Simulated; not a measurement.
# B12Ru: what a guessed cell relaxes into, part 3 of 3

Where does this trial cell of B12Ru go when cell and atoms are let free?

DFT PBE, scalar-relativistic, plane waves, PAW.

## Step 4: Spin check on a coarse mesh

Input file input.yaml:

```yaml
crystal:
  lattice:
    - [2.8577747472, 1.6499370196, 4.0743398895]
    - [-2.8577747472, 1.6499370196, 4.0743398895]
    - [0.0, -3.2998740391, 4.0743398895]
  atoms:
    - { symbol: B, position: [0.0, 0.0, 0.5] }
    - { symbol: B, position: [0.5, 0.0, 0.0] }
    - { symbol: B, position: [0.0, 0.5, 0.0] }
    - { symbol: B, position: [0.5, 0.5, 0.0] }
    - { symbol: B, position: [0.0, 0.5, 0.5] }
    - { symbol: B, position: [0.5, 0.0, 0.5] }
    - { symbol: B, position: [0.1692322458, 0.1692322458, 0.1692322458] }
    - { symbol: B, position: [0.8307677542, 0.8307677542, 0.8307677542] }
    - { symbol: B, position: [0.4336166629, 0.4336166629, 0.4336166629] }
    - { symbol: B, position: [0.5663833371, 0.5663833371, 0.5663833371] }
    - { symbol: B, position: [0.3035533571, 0.3035533571, 0.3035533571] }
    - { symbol: B, position: [0.6964466429, 0.6964466429, 0.6964466429] }
    - { symbol: Ru, position: [0.0, 0.0, 0.0], spin: 1.0 }
basis:
  ecutwfc: 420
kpoints:
  mp_grid: { grid: [6, 6, 6] }
hamiltonian:
  xc: pbe
scf:
  occupations: { method: gaussian, width: 0.1 }
  lower_state_search: "off"
output:
  forces: true
  stress: true
  eigenvalues: true
  populations: true
magnetization:
  spin_polarized: true
```

On the command line:

```console
$ dft run input.yaml --threads 1 --pin off --max-ram 2560MiB --backend cpu --events-out ev --progress --plain --runs-dir out
```

The program printed, shortened:

```text
[...]
SCF converged after 20 iterations
Magnetization: 0.0001 μB (26.0000 up, 26.0000 down)
Absolute magnetization: 0.0001 μB (∫|ρ↑−ρ↓|, with the PAW one-centre terms)
Spin contamination: 0.0000 ħ² per cell (⟨S²⟩ above its minimum at these occupations)
[...]
Free energy (F): -7735.597683 eV
[...]
E sigma→0 (E₀):  -7735.583761 eV
Entropy (-TS):   -0.027845 eV (-2.142 meV/atom)
Fermi energy:    9.900897 eV
[...]
     0      B      2.8369     0.0000
     1      B      2.8369     0.0000
     2      B      2.8369     0.0000
     3      B      2.8637     0.0000
     4      B      2.8637     0.0000
     5      B      2.8637     0.0000
     6      B      3.3905     0.0000
     7      B      3.3905     0.0000
     8      B      2.9634    -0.0000
     9      B      2.9634    -0.0000
    10      B      3.2186    -0.0000
    11      B      3.2186    -0.0000
    12     Ru     15.5011     0.0000
  spilling = 0.004851 (of n_electrons = 52.000000)
```

Run time: 35 s. Hardware: 1 thread of Arm Neoverse V2, shared host; peak memory 0.5 GiB.

By site:

```
atom  Löwdin electrons
  B1              2.84
  B2              2.84
  B3              2.84
  B4              2.86
  B5              2.86
  B6              2.86
  B7              3.39
  B8              3.39
  B9              2.96
 B10              2.96
 B11              3.22
 B12              3.22
Ru13             15.50
```

The Löwdin counts miss 0.25 of the 52 electrons, which the atomic orbitals do not span, so they are no charges.

The same cell is solved with trial moments on Ru. The largest site moment that stays is 0.00 μB and the cell's total 0.00 μB. The workflow keeps spin only above 0.25 μB on a site, so the next run goes without spin.

## Step 5: Relaxation on the finer mesh

The end of the coarse run is made exact in the group found at a tolerance of 0.06 Å and reduced to its primitive cell.

input.yaml, as its differences from that of step 4:

```diff
@@ -18,3 +18,3 @@
     - { symbol: B, position: [0.6964466429, 0.6964466429, 0.6964466429] }
-    - { symbol: Ru, position: [0.0, 0.0, 0.0], spin: 1.0 }
+    - { symbol: Ru, position: [0.0, 0.0, 0.0] }
 basis:
@@ -22,3 +22,3 @@
 kpoints:
-  mp_grid: { grid: [6, 6, 6] }
+  mp_grid: { grid: [12, 12, 12] }
 hamiltonian:
@@ -27,3 +27,2 @@
   occupations: { method: gaussian, width: 0.1 }
-  lower_state_search: "off"
 output:
@@ -32,4 +31,6 @@
   eigenvalues: true
-  populations: true
-magnetization:
-  spin_polarized: true
+relax:
+  adjacent_minimum: "off"
+  f_tol: 0.01
+  max_steps: 80
+  cell: { stress_tol: 0.05 }
```

On the command line:

```console
$ dft run input.yaml --threads 1 --pin off --max-ram 2560MiB --backend cpu --events-out ev --progress --plain --runs-dir out
```

The program printed:

```text
Warning: RAYON_NUM_THREADS=1 ignored (pool sized by the plan → 1); use --threads N
[... 9 set-up lines as earlier in the session ...]
Crystal: 13 atoms, lattice volume = 115.267 Å³
Basis set: ecut = 420 eV, 2239 PW (Γ), exchange–correlation on 72×72×72 points (8 copies of the dense FFT grid, shifted against one another)
Bands: 39, of which v1, the nominal top of the filled ones, is band 26 counted from 1 (25 counted from 0)
[... 1 set-up line as earlier in the session ...]
Space group: R-3m (ITA 166), of the structure as read, at distance tolerance 4.9e-5 Å
k-points: 189 of 1728
[... 8 set-up lines as earlier in the session ...]
SCF iter   1: F=—  HF=-7735.633642 eV  |F-HF|=—  |Δ(HF+E_count)|=         —  Δρ=1.57e-2  dr2=3.17e-1  ethr=1.77e-3  ⟨swp⟩=5.7  Hψ=32660  notcnv=0  defer=117
preconditioner: auto → Kerker (q_TF=auto, 2.389 Å⁻¹)  [metal: Δε(μ)=0.005 eV  Ē_g=8.692 eV  σ=0.100 eV  W_gap=0.03  n_scr=20 (ndim 8)  ℏωp=22.9 eV  f_vac=0.000  D(μ)=5.60/eV (n_scr^D=56)]
SCF iter   2: F=—  HF=-7735.605519 eV  |F-HF|=—  |Δ(HF+E_count)|=   2.81e-2  Δρ=6.73e-3  dr2=6.97e-2  ethr=6.09e-4  ⟨swp⟩=1.0  Hψ=8883  notcnv=0  defer=148
SCF iter   3: F=—  HF=-7735.598412 eV  |F-HF|=—  |Δ(HF+E_count)|=   7.11e-3  Δρ=1.16e-3  dr2=1.85e-3  ethr=1.34e-4  ⟨swp⟩=1.2  Hψ=6566  notcnv=0  defer=148
SCF iter   4: F=—  HF=-7735.598303 eV  |F-HF|=—  |Δ(HF+E_count)|=   1.09e-4  Δρ=2.15e-4  dr2=2.41e-5  ethr=3.56e-6  ⟨swp⟩=2.7  Hψ=10758  notcnv=0  defer=148
SCF iter   5: F=—  HF=-7735.598339 eV  |F-HF|=—  |Δ(HF+E_count)|=   3.59e-5  Δρ=5.40e-5  dr2=3.68e-6  ethr=4.63e-8  ⟨swp⟩=2.4  Hψ=11461  notcnv=0  defer=148
SCF iter   6: F=-7735.598339 eV  HF=-7735.598339 eV  |F-HF|=3.21e-8  |Δ(HF+E_count)|=   2.17e-7  Δρ=9.56e-6  dr2=9.59e-8  ethr=1.92e-10  ⟨swp⟩=8.6  Hψ=37675  notcnv=0
SCF 1 converged in 6 iterations: F = -7735.598339 eV  dr2 = 9.59e-8
relax step   1: F+E_penalty+E_count = -7735.59833936 eV  Δ(F+E_penalty+E_count) = +0.000e0 eV  max|allowed force component| = 4.414e-2 eV/Å  Δτ_max = 0.0000 Å  P = +0.038 GPa  Ω = 115.267 Å³  (6 SCF iters, dr2 threshold 1.00e-7 eV, accepted)
Crystal: 13 atoms, lattice volume = 115.303 Å³
[... 2 set-up lines as earlier in the session ...]
iter 1 solved again at ethr=1.24e-7 eV; its pass at ethr=3.10e-3 eV (dr2=6.46e-5 eV) is discarded
SCF iter   1: F=—  HF=-7735.598431 eV  |F-HF|=—  |Δ(HF+E_count)|=         —  Δρ=2.07e-4  dr2=6.52e-5  ethr=1.24e-7  ⟨swp⟩=2.2  Hψ=31586  notcnv=0
preconditioner: auto → Kerker (q_TF=auto, 2.389 Å⁻¹)  [metal: Δε(μ)=0.001 eV  Ē_g=8.679 eV  σ=0.100 eV  W_gap=0.00  n_scr=20 (ndim 8)  ℏωp=22.9 eV  f_vac=0.000  D(μ)=6.13/eV (n_scr^D=58)]
SCF iter   2: F=—  HF=-7735.598454 eV  |F-HF|=—  |Δ(HF+E_count)|=   2.37e-5  Δρ=1.10e-4  dr2=1.88e-5  ethr=1.24e-7  ⟨swp⟩=1.0  Hψ=7371  notcnv=0
SCF iter   3: F=—  HF=-7735.598450 eV  |F-HF|=—  |Δ(HF+E_count)|=   4.91e-6  Δρ=1.41e-5  dr2=4.53e-7  ethr=3.62e-8  ⟨swp⟩=2.2  Hψ=11759  notcnv=0
iter 4 did not close the SCF: its close was put off for the readings that it lacked (scf_convergence_deferred on its scf_iter line)
SCF iter   4: F=-7735.598449 eV  HF=-7735.598449 eV  |F-HF|=1.28e-8  |Δ(HF+E_count)|=   8.13e-8  Δρ=4.04e-6  dr2=2.17e-8  ethr=8.71e-10  ⟨swp⟩=2.3  Hψ=11510  notcnv=0
iter 5 did not close the SCF: its close was put off for the readings that it lacked (scf_convergence_deferred on its scf_iter line)
SCF iter   5: F=-7735.598449 eV  HF=-7735.598449 eV  |F-HF|=3.16e-10  |Δ(HF+E_count)|=   2.15e-9  Δρ=7.28e-7  dr2=7.34e-10  ethr=4.17e-11  ⟨swp⟩=2.0  Hψ=9165  notcnv=0
SCF iter   6: F=-7735.598449 eV  HF=-7735.598449 eV  |F-HF|=0.00e0  |Δ(HF+E_count)|=  4.64e-11  Δρ=1.38e-7  dr2=2.13e-11  ethr=1.41e-12  ⟨swp⟩=2.5  Hψ=24632  notcnv=0
SCF 2 converged in 6 iterations: F = -7735.598449 eV  dr2 = 2.13e-11
relax step   2: F+E_penalty+E_count = -7735.59844945 eV  Δ(F+E_penalty+E_count) = -1.101e-4 eV  max|allowed force component| = 2.514e-2 eV/Å  Δτ_max = 0.0010 Å  P = -0.005 GPa  Ω = 115.303 Å³  energy of the carried Pulay correction = -5.853e-5 eV  (6 SCF iters, dr2 threshold 1.70e-7 eV, accepted)
Crystal: 13 atoms, lattice volume = 115.300 Å³
iter 1 solved again at ethr=7.29e-7 eV; its pass at ethr=3.10e-3 eV (dr2=3.79e-4 eV) is discarded
SCF iter   1: F=—  HF=-7735.598563 eV  |F-HF|=—  |Δ(HF+E_count)|=         —  Δρ=4.16e-4  dr2=3.81e-4  ethr=7.29e-7  ⟨swp⟩=1.0  Hψ=26293  notcnv=0
preconditioner: auto → Kerker (q_TF=auto, 2.389 Å⁻¹)  [metal: Δε(μ)=0.001 eV  Ē_g=8.681 eV  σ=0.100 eV  W_gap=0.01  n_scr=20 (ndim 8)  ℏωp=22.9 eV  f_vac=0.000  D(μ)=6.14/eV (n_scr^D=58)]
SCF iter   2: F=—  HF=-7735.598532 eV  |F-HF|=—  |Δ(HF+E_count)|=   3.15e-5  Δρ=2.12e-4  dr2=1.05e-4  ethr=7.29e-7  ⟨swp⟩=1.0  Hψ=7371  notcnv=0
SCF iter   3: F=—  HF=-7735.598515 eV  |F-HF|=—  |Δ(HF+E_count)|=   1.65e-5  Δρ=2.61e-5  dr2=1.65e-6  ethr=2.02e-7  ⟨swp⟩=1.0  Hψ=7378  notcnv=0
SCF iter   4: F=—  HF=-7735.598546 eV  |F-HF|=—  |Δ(HF+E_count)|=   3.03e-5  Δρ=6.21e-6  dr2=6.42e-8  ethr=3.17e-9  ⟨swp⟩=2.5  Hψ=11204  notcnv=0
iter 5 did not close the SCF: its close was put off for the readings that it lacked (scf_convergence_deferred on its scf_iter line)
SCF iter   5: F=-7735.598546 eV  HF=-7735.598546 eV  |F-HF|=1.42e-9  |Δ(HF+E_count)|=   8.85e-9  Δρ=1.55e-6  dr2=2.94e-9  ethr=1.24e-10  ⟨swp⟩=2.3  Hψ=11306  notcnv=0
SCF iter   6: F=-7735.598546 eV  HF=-7735.598546 eV  |F-HF|=1.18e-11  |Δ(HF+E_count)|=  2.94e-10  Δρ=3.16e-7  dr2=1.16e-10  ethr=5.66e-12  ⟨swp⟩=2.7  Hψ=24029  notcnv=0
SCF 3 converged in 6 iterations: F = -7735.598546 eV  dr2 = 1.16e-10
relax step   3: F+E_penalty+E_count = -7735.59854558 eV  Δ(F+E_penalty+E_count) = -9.614e-5 eV  max|allowed force component| = 1.718e-3 eV/Å  Δτ_max = 0.0016 Å  P = +0.020 GPa  Ω = 115.300 Å³  energy of the carried Pulay correction = -5.455e-5 eV  (6 SCF iters, dr2 threshold 8.65e-8 eV, accepted)
Initial wavefunctions: pseudopotential atomic-orbital guess (no wavefunctions were taken with the density)
iter 1 solved again at ethr=1.98e-7 eV; its pass at ethr=3.10e-3 eV (dr2=1.03e-4 eV) is discarded
SCF iter   1: F=—  HF=-7735.598569 eV  |F-HF|=—  |Δ(HF+E_count)|=         —  Δρ=4.20e-6  dr2=2.72e-9  ethr=1.98e-7  ⟨swp⟩=3.0  Hψ=48790  notcnv=0
eigensolver tolerance schedule: the retry pair's looser diagonalisation over-reported the residual by 37777.19 of it (diagonalisation noise at an unbounded share of the residual, at the tolerance the schedule requests for it); recorded, not acted on — ethr = c·dr2/N_el stays at c = 1.0e-1
preconditioner: auto → Kerker (q_TF=auto, 2.389 Å⁻¹)  [metal: Δε(μ)=0.003 eV  Ē_g=8.681 eV  σ=0.100 eV  W_gap=0.02  n_scr=20 (ndim 8)  ℏωp=22.9 eV  f_vac=0.000  D(μ)=6.13/eV (n_scr^D=58)]
SCF iter   2: F=—  HF=-7735.598604 eV  |F-HF|=—  |Δ(HF+E_count)|=   3.46e-5  Δρ=2.22e-6  dr2=7.51e-10  ethr=5.24e-12  ⟨swp⟩=3.4  Hψ=17451  notcnv=0
iter 3 did not close the SCF: its close was put off for the readings that it lacked (scf_convergence_deferred on its scf_iter line)
SCF iter   3: F=-7735.598604 eV  HF=-7735.598604 eV  |F-HF|=4.11e-10  |Δ(HF+E_count)|=   2.67e-9  Δρ=8.34e-7  dr2=1.19e-10  ethr=1.44e-12  ⟨swp⟩=2.2  Hψ=11650  notcnv=0
iter 4 did not close the SCF: its close was put off for the readings that it lacked (scf_convergence_deferred on its scf_iter line)
SCF iter   4: F=-7735.598604 eV  HF=-7735.598604 eV  |F-HF|=9.09e-13  |Δ(HF+E_count)|=  4.29e-10  Δρ=4.24e-8  dr2=2.41e-12  ethr=1.00e-12  ⟨swp⟩=1.0  Hψ=7371  notcnv=0
iter 5 did not close the SCF: its close was put off for the readings that it lacked (scf_convergence_deferred on its scf_iter line)
SCF iter   5: F=-7735.598604 eV  HF=-7735.598604 eV  |F-HF|=9.09e-13  |Δ(HF+E_count)|=  1.82e-12  Δρ=1.23e-8  dr2=2.32e-13  ethr=1.00e-12  ⟨swp⟩=1.0  Hψ=7371  notcnv=0
iter 6 did not close the SCF: its close was put off for the readings that it lacked (scf_convergence_deferred on its scf_iter line)
SCF iter   6: F=-7735.598604 eV  HF=-7735.598604 eV  |F-HF|=1.82e-12  |Δ(HF+E_count)|=    0.00e0  Δρ=4.27e-9  dr2=1.67e-14  ethr=1.00e-12  ⟨swp⟩=1.0  Hψ=7371  notcnv=0
SCF iter   7: F=-7735.598604 eV  HF=-7735.598604 eV  |F-HF|=9.09e-13  |Δ(HF+E_count)|=  9.09e-13  Δρ=1.78e-9  dr2=3.38e-15  ethr=1.00e-12  ⟨swp⟩=3.0  Hψ=20987  notcnv=0
SCF 4 converged in 7 iterations: F = -7735.598604 eV  dr2 = 3.38e-15
relax step   4: F+E_penalty+E_count = -7735.59860398 eV  Δ(F+E_penalty+E_count) = -5.839e-5 eV  max|allowed force component| = 1.712e-3 eV/Å  Δτ_max = 0.0000 Å  P = +0.020 GPa  Ω = 115.300 Å³  stress off target by 2.30e-2 GPa  SCF on the basis re-selected at this cell (its energy is not comparable with the rows above)  (7 SCF iters)
basis re-selected at this cell: Δ(F+E_penalty+E_count) = -5.839e-5 eV, ΔP = +0.001 GPa vs the last step (what re-selecting the basis moved, of the pressure what is left beyond the Pulay correction that the steps carried, after the strain that the cell walked since its last selection, with what the two solves' SCF thresholds leave and, on support functions, any second-order correction that the steps lacked; it is no measure of the basis error at this ecutwfc). This SCF's stress stands 2.30e-2 GPa from its target on what of the cell is left free (relax.cell.stress_tol is 5.00e-2 GPa) and its largest allowed force component is 1.71e-3 eV/Å (relax.f_tol is 1.00e-2 eV/Å): within both
SCF converged after 7 iterations
Free energy (F): -7735.598604 eV
Harris-Foulkes:  -7735.598604 eV  (|F-HF|=9.09e-13)
Internal energy: -7735.567942 eV  (E = F + TS)
E sigma→0 (E₀):  -7735.583273 eV
Entropy (-TS):   -0.030662 eV (-2.359 meV/atom)
Fermi energy:    9.909716 eV
--- Per-component energies (eV) ---
  E_band       = -142.911994
  E_kinetic    = 1076.003110
  E_local      = -2585.845076  (includes V_loc(G=0)·N_el)
  E_nonlocal   = 495.733457
  E_hartree    = 905.278396
  E_xc         = -566.205474
  E_vxc        = -683.618004  (∫ρ·V_xc dr)
  E_paw        = -4405.260646  (= ΣΔE_a)
  E_vpaw       = -255.742082  (= ΣTr[D̂ρ^β])
  E_aug_tail   = -0.000191  (compensation charges beyond the density's cutoff)
  E_ewald      = -2655.271517
  E_smearing   = -0.030662  (= −TS)
  E_closure    = 0.000000  (closes the sum)
  Σ components = -7735.598604   (vs F -7735.598604, Δ=0.00e0)
--- Forces (eV/Å), atoms counted from 1 ---
  atom   1  B      0.00000000     0.00000000     0.00000000
  atom   2  B     -0.00000000     0.00000000    -0.00000000
  atom   3  B      0.00000000     0.00000000     0.00000000
  atom   4  B     -0.00000000    -0.00000000     0.00000000
  atom   5  B     -0.00000000     0.00000000    -0.00000000
  atom   6  B     -0.00000000    -0.00000000    -0.00000000
  atom   7  B      0.00000000    -0.00000000    -0.00171209
  atom   8  B     -0.00000000     0.00000000     0.00171209
  atom   9  B     -0.00000000    -0.00000000    -0.00083015
  atom  10  B      0.00000000     0.00000000     0.00083015
  atom  11  B     -0.00000000     0.00000000     0.00007785
  atom  12  B      0.00000000    -0.00000000    -0.00007785
  atom  13  Ru     0.00000000     0.00000000     0.00000000
  max |Σ_I F_I| component: 2.08e-17 eV/Å
--- Stress (GPa, compression-positive) ---
        0.023015      -0.000000       0.000000
       -0.000000       0.023015      -0.000000
        0.000000      -0.000000       0.014792
  P = ⅓ Tr σ = 0.0203 GPa (0.203 kbar)
--- Band table (eV; the first three rows and the last of 189) ---
  k-point 0: bands = ["-62.5082", "-32.8017", "-32.4332", "-32.4332", "-4.8749", "-2.1954", "-0.5076", "0.0718", "0.6294", "0.6294", "2.5693", "3.5136", "3.5136", "3.6060", "3.6060", "3.6797", "3.7077", "3.7077", "5.0416", "7.7839", "7.7839", "8.3015", "8.9544", "8.9544", "9.5363", "9.5363", "9.9284", "9.9284", "11.4321", "11.4389", "12.1919", "13.6862", "13.6862", "14.5272", "14.5272", "14.7158", "15.4723", "15.4723", "15.6157"]
  k-point 1: bands = ["-62.5082", "-32.8017", "-32.4332", "-32.4332", "-4.8420", "-2.2603", "-0.5370", "0.0485", "0.6441", "0.6692", "2.4940", "3.0992", "3.4484", "3.5427", "3.6433", "3.8142", "3.9074", "4.1502", "5.0635", "7.7078", "7.7909", "8.3793", "8.8524", "8.9338", "9.5333", "9.5705", "9.8911", "9.9172", "11.4048", "11.4227", "12.2284", "13.4865", "13.6907", "14.3401", "14.3810", "14.6042", "15.4610", "15.5260", "15.5613"]
  k-point 2: bands = ["-62.5082", "-32.8017", "-32.4332", "-32.4332", "-4.7441", "-2.4435", "-0.6132", "-0.0078", "0.6896", "0.7780", "2.3345", "2.6367", "3.3478", "3.4911", "3.7628", "4.0587", "4.3567", "4.6747", "5.1061", "7.5530", "7.8049", "8.5046", "8.6157", "8.8350", "9.4996", "9.6461", "9.8470", "9.9231", "11.3068", "11.4298", "12.2467", "13.0316", "13.6836", "13.8297", "14.0745", "14.6270", "15.2923", "15.3309", "15.6999"]
  k-point 188: bands = ["-62.5082", "-32.8017", "-32.4332", "-32.4332", "-3.8411", "-2.9732", "-1.8574", "-0.0796", "0.7606", "0.7606", "1.4062", "1.4062", "3.5452", "3.5931", "5.1250", "5.1250", "5.7971", "5.7971", "5.9531", "7.9835", "8.1521", "8.1521", "8.9225", "8.9225", "8.9672", "8.9672", "9.7269", "9.7269", "10.9906", "10.9906", "12.2116", "12.8792", "12.9371", "13.2896", "13.4886", "13.4886", "13.9317", "13.9317", "14.5480"]
--- Relaxed structure (3 steps of the walk, 3 accepted, 1 SCFs on fresh bases) ---
  F+E_penalty+E_count = -7735.59860398 eV   max|allowed force component| = 1.712e-3 eV/Å   (the final SCF, on the basis selected at the relaxed cell)
  cell:  # Å, volume = 115.3002 Å³
    - [2.859353831391151, 1.6508487042787217, 4.0710239277099625]
    - [-2.859353831391151, 1.6508487042787217, 4.0710239277099625]
    - [5.598013730826173e-35, -3.301697408507484, 4.071023927730221]
  atoms:
    - { symbol: B, position: [0.0, 0.0, 0.5] }
    - { symbol: B, position: [0.5, 8.326672684688674e-17, 2.7755575615628914e-17] }
    - { symbol: B, position: [8.326672684688674e-17, 0.5, 2.7755575615628914e-17] }
    - { symbol: B, position: [0.5000000000000001, 0.5000000000000001, 5.551115123125783e-17] }
    - { symbol: B, position: [5.551115123125783e-17, 0.5, 0.5] }
    - { symbol: B, position: [0.5, 5.551115123125783e-17, 0.5] }
    - { symbol: B, position: [0.16944552767794244, 0.16944552767794244, 0.16944552767794244] }
    - { symbol: B, position: [0.8305544723220577, 0.8305544723220577, 0.8305544723220577] }
    - { symbol: B, position: [0.4336533893834287, 0.4336533893834287, 0.4336533893834287] }
    - { symbol: B, position: [0.5663466106165713, 0.5663466106165713, 0.5663466106165713] }
    - { symbol: B, position: [0.3036709732072429, 0.3036709732072429, 0.30367097320724284] }
    - { symbol: B, position: [0.6963290267927572, 0.6963290267927572, 0.6963290267927572] }
    - { symbol: Ru, position: [5.799724124605033e-21, 5.799724124604982e-21, 5.799724124656105e-21] }
```

Wall time 2.6 min (1 thread of Arm Neoverse V2, shared host); peak memory 0.83 GiB.

The steps of the relaxation:

| step | energy from step 1 (eV/cell) | largest force component (eV/Å) | pressure (GPa) | volume (Å³) |
| --- | --- | --- | --- | --- |
| 1 | 0.0000 | 0.0441 | 0.04 | 115.27 |
| 2 | -0.0001 | 0.0251 | -0.01 | 115.30 |
| 3 | -0.0002 | 0.0017 | 0.02 | 115.30 |
| 4 | -0.0003 | 0.0017 | 0.02 | 115.30 |

Step 1 is the start. Step 4 repeats the geometry before it on a plane-wave basis chosen anew for that cell, so its energy need not be comparable with the rows above.

Lengths and angles in the start's conventional setting:

|  | before | after | change |
| --- | --- | --- | --- |
| a (Å) | 5.716 | 5.719 | +0.1 % |
| b (Å) | 5.716 | 5.719 | +0.1 % |
| c (Å) | 12.223 | 12.213 | -0.1 % |
| volume (Å³/atom) | 8.87 | 8.87 | 0.0 % |
| shortest distance (Å) | 1.590 | 1.587 | -0.1 % |
| space group (0.01 Å) | R-3m | R-3m | same |

Forces and stress were held to the start's 12 operations: a distortion of lower symmetry was not tested.

## Step 6: Results

This closing draws on all 3 parts. Changes of volume or cell count from the first structure of part 1.

| quantity | value |
| --- | --- |
| symmetry at the end (tolerance 0.05 Å) | space group R-3m (No. 166) |
| conventional cell | a = 5.719 Å, b = 5.719 Å, c = 12.213 Å, α = 90.00°, β = 90.00°, γ = 120.00° |
| volume | 8.87 Å³/atom |
| energy over the elements | +1.08 eV/atom |
| gap on the mesh | none (metal) |

The space group R-3m (No. 166) is kept, and the volume per atom grows by 4.0 % from the first guess. The formation energy is positive, so the separate elements lie lower. No finished test with a distortion of lower symmetry is shown, so the end may be a saddle point. Where forces pass 15 eV/Å atoms stand far too close, the PAW spheres overlap strongly and those numbers are rough. Other magnetic orders were not searched.
